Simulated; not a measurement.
# K4Ag: what a guessed cell relaxes into, part 3 of 3

The task: take a trial cell of K4Ag to zero force and stress.

DFT PBE, scalar-relativistic, plane waves, PAW.

**4. Final relaxation**

The end of the coarse run is made exact in the group found at a tolerance of 0.06 Å and reduced to its primitive cell.

The input, input.yaml:

```yaml
crystal:
  lattice:
    - [7.4315626295, 0.0, 0.0]
    - [0.0, 7.4315626295, 0.0]
    - [0.0, 0.0, 7.4315626295]
  atoms:
    - { symbol: K, position: [0.5, 0.0, 0.0] }
    - { symbol: K, position: [0.0, 0.5, 0.0] }
    - { symbol: K, position: [0.0, 0.0, 0.5] }
    - { symbol: K, position: [0.0, 0.0, 0.0] }
    - { symbol: Ag, position: [0.5, 0.5, 0.5] }
basis:
  ecutwfc: 420
kpoints:
  mp_grid: { grid: [6, 6, 6] }
hamiltonian:
  xc: pbe
scf:
  occupations: { method: gaussian, width: 0.1 }
output:
  forces: true
  stress: true
  eigenvalues: true
relax:
  adjacent_minimum: "off"
  f_tol: 0.01
  max_steps: 80
  cell: { stress_tol: 0.05 }
```

On the command line:

```sh
$ dft run input.yaml --threads 1 --pin off --max-ram 2048MiB --backend cpu --events-out ev --progress --plain --runs-dir out
```

Standard output, cut to the lines that bear on the results:

```text
Warning: RAYON_NUM_THREADS=1 ignored (pool sized by the plan → 1); use --threads N
[...]
Pseudopotentials: kind: paw
Pseudopotential: K, paw, valence charge 9, recommended cutoff 420 eV (normal), K.paw
Pseudopotential: Ag, paw, valence charge 19, recommended cutoff 420 eV (normal), Ag.paw
Functional definition: PBE
[...]
Crystal: 5 atoms, lattice volume = 410.431 Å³
[...]
  F+E_penalty+E_count = -13739.20521153 eV   max|allowed force component| = 5.246e-29 eV/Å   (the final SCF, on the basis selected at the relaxed cell)
  cell:  # Å, volume = 410.4313 Å³
    - [7.4315626295, 0.0, 0.0]
    - [0.0, 7.4315626295, 0.0]
    - [0.0, 0.0, 7.4315626295]
  atoms:
    - { symbol: K, position: [0.5, 0.0, 0.0] }
    - { symbol: K, position: [0.0, 0.5, 0.0] }
    - { symbol: K, position: [0.0, 0.0, 0.5] }
    - { symbol: K, position: [0.0, 0.0, 0.0] }
    - { symbol: Ag, position: [0.5, 0.5, 0.5] }
```

Run time: 30 s. Hardware: 1 thread of Arm Neoverse V2, shared host; peak memory 0.6 GiB.

Relaxation path:

| step | energy from step 1 (eV/cell) | largest force component (eV/Å) | pressure (GPa) | volume (Å³) |
| --- | --- | --- | --- | --- |
| 1 | 0.0000 | 0.0000 | 0.01 | 410.43 |
| 2 | 0.0000 | 0.0000 | 0.01 | 410.43 |

Step 1 is the start. Step 2 repeats the geometry before it on a plane-wave basis chosen anew for that cell, so its energy need not be comparable with the rows above.

|  | before | after | change |
| --- | --- | --- | --- |
| a (Å) | 7.432 | 7.432 | 0.0 % |
| b (Å) | 7.432 | 7.432 | 0.0 % |
| c (Å) | 7.432 | 7.432 | 0.0 % |
| volume (Å³/atom) | 82.09 | 82.09 | 0.0 % |
| shortest distance (Å) | 3.716 | 3.716 | 0.0 % |
| space group (0.01 Å) | Pm-3m | Pm-3m | same |

The run keeps the 48 symmetry operations of the start, so it could not have lowered the symmetry.

**5. Changing settings: chi_scale 0.3**

Edit input.yaml of step 4 so:

```diff
@@ -19,6 +19,7 @@
   occupations: { method: gaussian, width: 0.1 }
+  initial_density: { chi_scale: 0.3 }
 output:
   forces: true
+  eigenvalues: true
   stress: true
-  eigenvalues: true
 relax:
```

On the command line:

```sh
$ dft run input.yaml --threads 1 --pin off --max-ram 2048MiB --backend cpu --events-out ev --progress --plain --runs-dir out
```

Standard output, cut to the lines that bear on the results:

```text
Warning: RAYON_NUM_THREADS=1 ignored (pool sized by the plan → 1); use --threads N
[...]
Pseudopotentials: kind: paw
Pseudopotential: K, paw, valence charge 9, recommended cutoff 420 eV (normal), K.paw
Pseudopotential: Ag, paw, valence charge 19, recommended cutoff 420 eV (normal), Ag.paw
Functional definition: PBE
[...]
Crystal: 5 atoms, lattice volume = 410.431 Å³
[...]
  F+E_penalty+E_count = -13739.20521153 eV   max|allowed force component| = 1.248e-28 eV/Å   (the final SCF, on the basis selected at the relaxed cell)
  cell:  # Å, volume = 410.4313 Å³
    - [7.4315626295, 0.0, 0.0]
    - [0.0, 7.4315626295, 0.0]
    - [0.0, 0.0, 7.4315626295]
  atoms:
    - { symbol: K, position: [0.5, 0.0, 0.0] }
    - { symbol: K, position: [0.0, 0.5, 0.0] }
    - { symbol: K, position: [0.0, 0.0, 0.5] }
    - { symbol: K, position: [0.0, 0.0, 0.0] }
    - { symbol: Ag, position: [0.5, 0.5, 0.5] }
```

Wall time 31 s (1 thread of Arm Neoverse V2, shared host); peak memory 0.58 GiB.

```tsv
run	ending	energy change	pressure (GPa)	gap (eV)	force (eV/Å)	cycles	time
step 4	converged	0	0.0	0.00	0.00	-	30 s
variant	converged	0.0 meV/atom	0.0	0.00	0.00	-	31 s
```

Same state: the changed start leaves the energy within 0.5 meV/atom.

**6. Summary of results**

This closing draws on all 3 parts. Changes of volume or cell count from the first structure of part 1.

| quantity | value |
| --- | --- |
| symmetry at the end (tolerance 0.05 Å) | space group Pm-3m (No. 221) |
| conventional cell | a = 7.432 Å, b = 7.432 Å, c = 7.432 Å, α = 90.00°, β = 90.00°, γ = 90.00° |
| volume | 82.09 Å³/atom |
| energy over the elements | +0.50 eV/atom |
| gap on the mesh | none (metal) |

The space group Pm-3m (No. 221) is kept, and the volume per atom grows by 113.1 % from the first guess. With a positive formation energy it can't be a ground state. No finished test with a distortion of lower symmetry is shown, so the end may be a saddle point.
